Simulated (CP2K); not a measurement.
# SnO (tin(ii) oxide): HF/3-21G, part 2 of 2

CP2K 2026.2.

## (3) The doublet anion at the same level

File qs.inp:

```
&GLOBAL
  PROJECT_NAME qs
  RUN_TYPE ENERGY
  PRINT_LEVEL MEDIUM
&END GLOBAL

&FORCE_EVAL
  METHOD Quickstep
  &DFT
    BASIS_SET_FILE_NAME ./3_21g.basis
    POTENTIAL_FILE_NAME POTENTIAL
    CHARGE -1
    MULTIPLICITY 2
    UNRESTRICTED_KOHN_SHAM T
    &QS
      METHOD GAPW
      EPS_DEFAULT 1.0E-10
    &END QS
    &MGRID
      CUTOFF 280
      REL_CUTOFF 50
      NGRIDS 4
    &END MGRID
    &POISSON
      PERIODIC NONE
      POISSON_SOLVER WAVELET
    &END POISSON
    &SCF
      SCF_GUESS ATOMIC
      EPS_SCF 1.0E-07
      MAX_SCF 150
      ADDED_MOS 3
      &DIAGONALIZATION
        ALGORITHM STANDARD
      &END DIAGONALIZATION
      &MIXING
        METHOD DIRECT_P_MIXING
        ALPHA 0.4
      &END MIXING
    &END SCF
    &XC
      &XC_FUNCTIONAL NONE
      &END XC_FUNCTIONAL
      &HF
        FRACTION 1
        &SCREENING
          EPS_SCHWARZ 1.0E-10
          SCREEN_ON_INITIAL_P F
        &END SCREENING
        &INTERACTION_POTENTIAL
          POTENTIAL_TYPE COULOMB
        &END INTERACTION_POTENTIAL
        &MEMORY
          MAX_MEMORY 1050
        &END MEMORY
      &END HF
    &END XC
    &PRINT
      &MOMENTS
        PERIODIC F
        REFERENCE COM
        MAX_MOMENT 1
      &END MOMENTS
      &MO ON
        ENERGIES T
        OCCUPATION_NUMBERS T
        NDIGITS 6
        &EACH
          QS_SCF 0
        &END EACH
        ADD_LAST NUMERIC
      &END MO
      &LOWDIN ON
      &END LOWDIN
      &HIRSHFELD OFF
      &END HIRSHFELD
    &END PRINT
  &END DFT
  &SUBSYS
    &CELL
      ABC [angstrom] 11.8 11.8 11.8
      PERIODIC NONE
    &END CELL
    &COORD
      O      0.000000     0.000000    -0.007080
      Sn     0.000000     0.000000     1.810660
    &END COORD
    &TOPOLOGY
      &CENTER_COORDINATES
      &END CENTER_COORDINATES
    &END TOPOLOGY
    &KIND O
      BASIS_SET 3-21G
      POTENTIAL ALL
      LEBEDEV_GRID 194
      RADIAL_GRID 100
    &END KIND
    &KIND Sn
      BASIS_SET 3-21G
      POTENTIAL ALL
      LEBEDEV_GRID 194
      RADIAL_GRID 100
      &POTENTIAL
        10 20 20
        0.50000000 0
      &END POTENTIAL
    &END KIND
  &END SUBSYS
&END FORCE_EVAL
```

Command:

```console
$ OMP_NUM_THREADS=1 cp2k.psmp -i qs.inp -o qs.out
```

The log of the run:

```text
CP2K| version string:                                       CP2K version 2026.2
 CP2K| Input file name                                                    qs.inp

 GLOBAL| Basis set file name                                       ./3_21g.basis
 GLOBAL| Potential file name                                           POTENTIAL
 GLOBAL| Coordinate file name                                      __STD_INPUT__
 GLOBAL| Method name                                                        CP2K
 GLOBAL| Project name                                                         qs
 GLOBAL| Run type                                                         ENERGY
 GLOBAL| FFT library                                                       FFTW3
 GLOBAL| Diagonalization library                                       ScaLAPACK
 GLOBAL| Global print level                                               MEDIUM
 GLOBAL| Total number of message passing processes                             1
 GLOBAL| Number of threads for this process                                    1
 GLOBAL| CPU model name                                                  UNKNOWN

 CELL| Volume [angstrom^3]:                                          1643.032000
 CELL| Vector a [angstrom]:      11.800     0.000     0.000   |a| =    11.800000
 CELL| Vector b [angstrom]:       0.000    11.800     0.000   |b| =    11.800000
 CELL| Vector c [angstrom]:       0.000     0.000    11.800   |c| =    11.800000
 CELL| Angle (b,c), alpha [degree]:                                    90.000000
 CELL| Angle (a,c), beta  [degree]:                                    90.000000
 CELL| Angle (a,b), gamma [degree]:                                    90.000000
 CELL| Numerically orthorhombic:                                             YES
 CELL| Periodicity                                                          NONE

 GENERATE|  Preliminary Number of Bonds generated:                             0
 GENERATE|  Achieved consistency in connectivity generation.

 DFT| Spin unrestricted (spin-polarized) Kohn-Sham calculation               UKS
 DFT| Multiplicity                                                             2
 DFT| Number of spin states                                                    2
 DFT| Charge                                                                  -1
 DFT| Self-interaction correction (SIC)                                       NO
 DFT| Cutoffs: density                                              1.000000E-10
 DFT|          gradient                                             1.000000E-10
 DFT|          tau                                                  1.000000E-10
 DFT|          cutoff_smoothing_range                               0.000000E+00
 DFT| XC density smoothing                                                  NONE
 DFT| XC derivatives                                                          PW

 FUNCTIONAL| NO EXCHANGE-CORRELATION FUNCTIONAL USED.

 QS| Method:                                                                GAPW
 QS| Density plane wave grid type                        NON-SPHERICAL FULLSPACE
 QS| Number of grid levels:                                                    4
 QS| Density cutoff [a.u.]:                                                140.0
 QS| Multi grid cutoff [a.u.]: 1) grid level                               140.0
 QS|                           2) grid level                                46.7
 QS|                           3) grid level                                15.6
 QS|                           4) grid level                                 5.2
 QS| Grid level progression factor:                                          3.0
 QS| Relative density cutoff [a.u.]:                                        25.0
 QS| Interaction thresholds: eps_pgf_orb:                                1.0E-05
 QS|                         eps_filter_matrix:                          0.0E+00
 QS|                         eps_core_charge:                            1.0E-12
 QS|                         eps_rho_gspace:                             1.0E-10
 QS|                         eps_rho_rspace:                             1.0E-10
 QS|                         eps_gvg_rspace:                             1.0E-05
 QS|                         eps_ppl:                                    1.0E-02
 QS|                         eps_ppnl:                                   1.0E-07
 QS| GAPW|      One center basis from orbital basis primitives
 QS| GAPW|                   eps_fit:                                    1.0E-04
 QS| GAPW|                   eps_iso:                                    1.0E-12
 QS| GAPW|                   eps_svd:                                    1.0E-08
 QS| GAPW|                   eps_cpc:                                    1.0E-10
 QS| GAPW|   atom-r-grid: quadrature:                                     GC_LOG
 QS| GAPW|      atom-s-grid:  max l :                                          4
 QS| GAPW|      max_l_rho0 :                                                   2

 ATOMIC KIND INFORMATION

  1. Atomic kind: O                                     Number of atoms:       1

     Orbital Basis Set                                                     3-21G

       Number of orbital shell sets:                                           3
       Number of orbital shells:                                               5
       Number of primitive Cartesian functions:                                6
       Number of Cartesian basis functions:                                    9
[... 157 lines left out ...]
  Step     Update method      Time    Convergence         Total energy    Change
[... 79 lines left out ...]
    78 DIIS/Diag.  0.68E-06    0.6     0.00000022     -6070.6703071937 -9.09E-12
    79 DIIS/Diag.  0.61E-06    0.6     0.00000017     -6070.6703071937  3.64E-12
    80 DIIS/Diag.  0.58E-06    0.7     0.00000014     -6070.6703071937 -6.37E-12
    81 DIIS/Diag.  0.60E-06    0.6     0.00000018     -6070.6703071937  1.09E-11
    82 DIIS/Diag.  0.58E-06    0.6     0.00000013     -6070.6703071937 -1.00E-11
    83 DIIS/Diag.  0.56E-06    0.6     0.00000011     -6070.6703071937  3.64E-12
    84 DIIS/Diag.  0.54E-06    0.6     0.00000010     -6070.6703071937  3.64E-12

  *** SCF run converged in    84 steps ***

  Electronic density on regular grids:        -30.8807723422       28.1192276578
  Core density on regular grids:               58.0000000000        0.0000000000
  Hard and soft densities (Lebedev):          -61.6853639311      -33.5661352125
  Total Rho_soft + Rho1_hard - Rho1_soft      -59.0000010609
  Total charge density (r-space):              -1.0000010609
  Total Rho_soft + Rho0_soft (g-space):        -1.0000013685

  Overlap energy of the core charge distribution:               0.00000008663331
  Self energy of the core charge distribution:              -1483.38407909725947
  Core Hamiltonian energy:                                  -5185.25855055304964
  Hartree energy:                                             194.36100620315355
  Exchange-correlation energy:                                  0.00000000000000
  Hartree-Fock Exchange energy:                              -167.12471035148573

  GAPW| Exc from hard and soft atomic rho1:                     0.00000000000000
  GAPW| local Eh = 1 center integrals:                        570.73602651830333

  Total energy:                                             -6070.67030719370450

 MO| ALPHA EIGENVALUES AND OCCUPATION NUMBERS
 MO|
 MO|  Index      Eigenvalue [a.u.]        Eigenvalue [eV]             Occupation
 MO|      1           -1034.599590          -28152.886579               1.000000
 MO|      2            -155.944912           -4243.476865               1.000000
 MO|      3            -145.090498           -3948.113227               1.000000
[... 29 lines of this table left out ...]
 MO|     33               0.534868              14.554495               0.000000
 MO| Sum:                                                              30.000000
 MO| E(Fermi):            0.008558 a.u.          0.232864 eV
 MO| Band gap:            0.239604 a.u.          6.519960 eV

 MO| BETA EIGENVALUES AND OCCUPATION NUMBERS
 MO|
 MO|  Index      Eigenvalue [a.u.]        Eigenvalue [eV]             Occupation
 MO|      1           -1034.599082          -28152.872759               1.000000
 MO|      2            -155.944527           -4243.466376               1.000000
 MO|      3            -145.089918           -3948.097462               1.000000
[... 28 lines of this table left out ...]
 MO|     32               0.369005              10.041134               0.000000
 MO| Sum:                                                              29.000000
 MO| E(Fermi):           -0.115389 a.u.         -3.139888 eV
 MO| Band gap:            0.380308 a.u.         10.348712 eV

  Integrated spin density:                                          0.9999986819
  Integrated absolute spin density:                                 1.0443988419
  Ideal and single determinant S**2 :                    0.750000       0.754336

 !-----------------------------------------------------------------------------!
                     Mulliken Population Analysis

 #  Atom  Element  Kind  Atomic population (alpha,beta) Net charge  Spin moment
       1     O        1         4.531800     4.298965    -0.830765     0.232835
       2     Sn       2        25.468200    24.701035    -0.169235     0.767165
 # Total charge and spin       30.000000    29.000000    -1.000000     1.000000

 !-----------------------------------------------------------------------------!

 LOWDIN POPULATION ANALYSIS

 #  Atom  Element  Kind  Atomic population (alpha,beta) Net charge  Spin moment
       1     O        1         4.480431     4.234869    -0.715301     0.245562
       2     Sn       2        25.519569    24.765131    -0.284699     0.754438
 # Total charge and spin       30.000000    29.000000    -1.000000     1.000000

 ELECTRIC/MAGNETIC MOMENTS
  Reference Point [Bohr]             11.14938418     11.14938418     12.45892187
  Charges
    Electronic=    -59.00000000    Core=    58.00000000    Total=    -1.00000000
  Dipoles are based on the traditional operator.
  Dipole moment [Debye]
    X= -0.1564871E-07 Y= -0.1564891E-07 Z=  0.2829115E+01  Total=      2.8291151

 ENERGY| Total FORCE_EVAL ( QS ) energy [hartree]          -6070.670307193704502

 MEMORY| Estimated peak process memory [MiB]                                 700

 -------------------------------------------------------------------------------
 ----                             MULTIGRID INFO                            ----
 -------------------------------------------------------------------------------
 count for grid        1:           6707          cutoff [a.u.]          140.00
 count for grid        2:            425          cutoff [a.u.]           46.67
 count for grid        3:            129          cutoff [a.u.]           15.56
 count for grid        4:             33          cutoff [a.u.]            5.19
 total gridlevel count  :           7294

 -------------------------------------------------------------------------------
 -                                                                             -
 -                                T I M I N G                                  -
 -                                                                             -
 -------------------------------------------------------------------------------
 SUBROUTINE                       CALLS  ASD         SELF TIME        TOTAL TIME
                                MAXIMUM       AVERAGE  MAXIMUM  AVERAGE  MAXIMUM
 CP2K                                 1  1.0    0.020    0.020   56.921   56.921
 qs_energies                          1  2.0    0.000    0.000   56.549   56.549
 scf_env_do_scf                       1  3.0    0.000    0.000   56.293   56.293
 scf_env_do_scf_inner_loop           84  4.0    0.005    0.005   56.293   56.293
 qs_ks_update_qs_env                 84  5.0    0.000    0.000   40.688   40.688
 rebuild_ks_matrix                   84  6.0    0.000    0.000   40.684   40.684
 qs_ks_build_kohn_sham_matrix        84  7.0    0.010    0.010   40.684   40.684
 fft_wrap_pw1pw2                   1858  9.3    0.021    0.021   34.115   34.115
 fft_wrap_pw1pw2_140                844 10.0    0.271    0.271   31.458   31.458
 fft3d_s                           1859 11.3   20.396   20.396   20.406   20.406
 pw_poisson_solve                    84  8.0    0.656    0.656   19.896   19.896
 qs_rho_update_rho_low               85  5.0    0.001    0.001   15.662   15.662
 calculate_rho_elec                 170  6.0    0.849    0.849   15.635   15.635
 density_rs2pw                      170  7.0    0.007    0.007   14.321   14.321
 ps_wavelet_solve                    84  9.0   10.538   10.538   10.642   10.642
 -------------------------------------------------------------------------------

 -------------------------------------------------------------------------------
```

Wall time 57 s (1 thread of Arm Neoverse V2, shared host); peak memory 0.73 GiB.

## (4) Outcome

The summary covers parts 1 to 2.

At HF/3-21G:

```
                                         quantity           value
                        singlet SnO: total energy  -6070.68992 Eh
                       singlet SnO: dipole moment          3.78 D
                         singlet SnO: HOMO energy        -9.84 eV
                         singlet SnO: LUMO energy         0.90 eV
                       singlet SnO: HOMO–LUMO gap        10.73 eV
                      doublet anion: total energy  -6070.67031 Eh
doublet anion: HOMO energy (highest over α and β)         0.23 eV
 doublet anion: LUMO energy (lowest over α and β)         6.75 eV
                              doublet anion: ⟨S²⟩           0.754
vertical electron affinity (to the doublet anion)       -0.534 eV
```

The anion lies 0.53 eV (12.3 kcal/mol) above the neutral: the electron isn't bound at this level, and such a value depends on the basis. Without diffuse functions anions come out too high. Hartree–Fock misses the correlation that binds many anions. Relativity is left out (singlet SnO) although the molecule holds a heavy atom. The HOMO (doublet anion) lies at positive energy, 0.23 eV: the electron is unbound at this level or held by a compact basis; values depend on the basis. Relativity is left out (doublet anion) although the molecule holds a heavy atom.
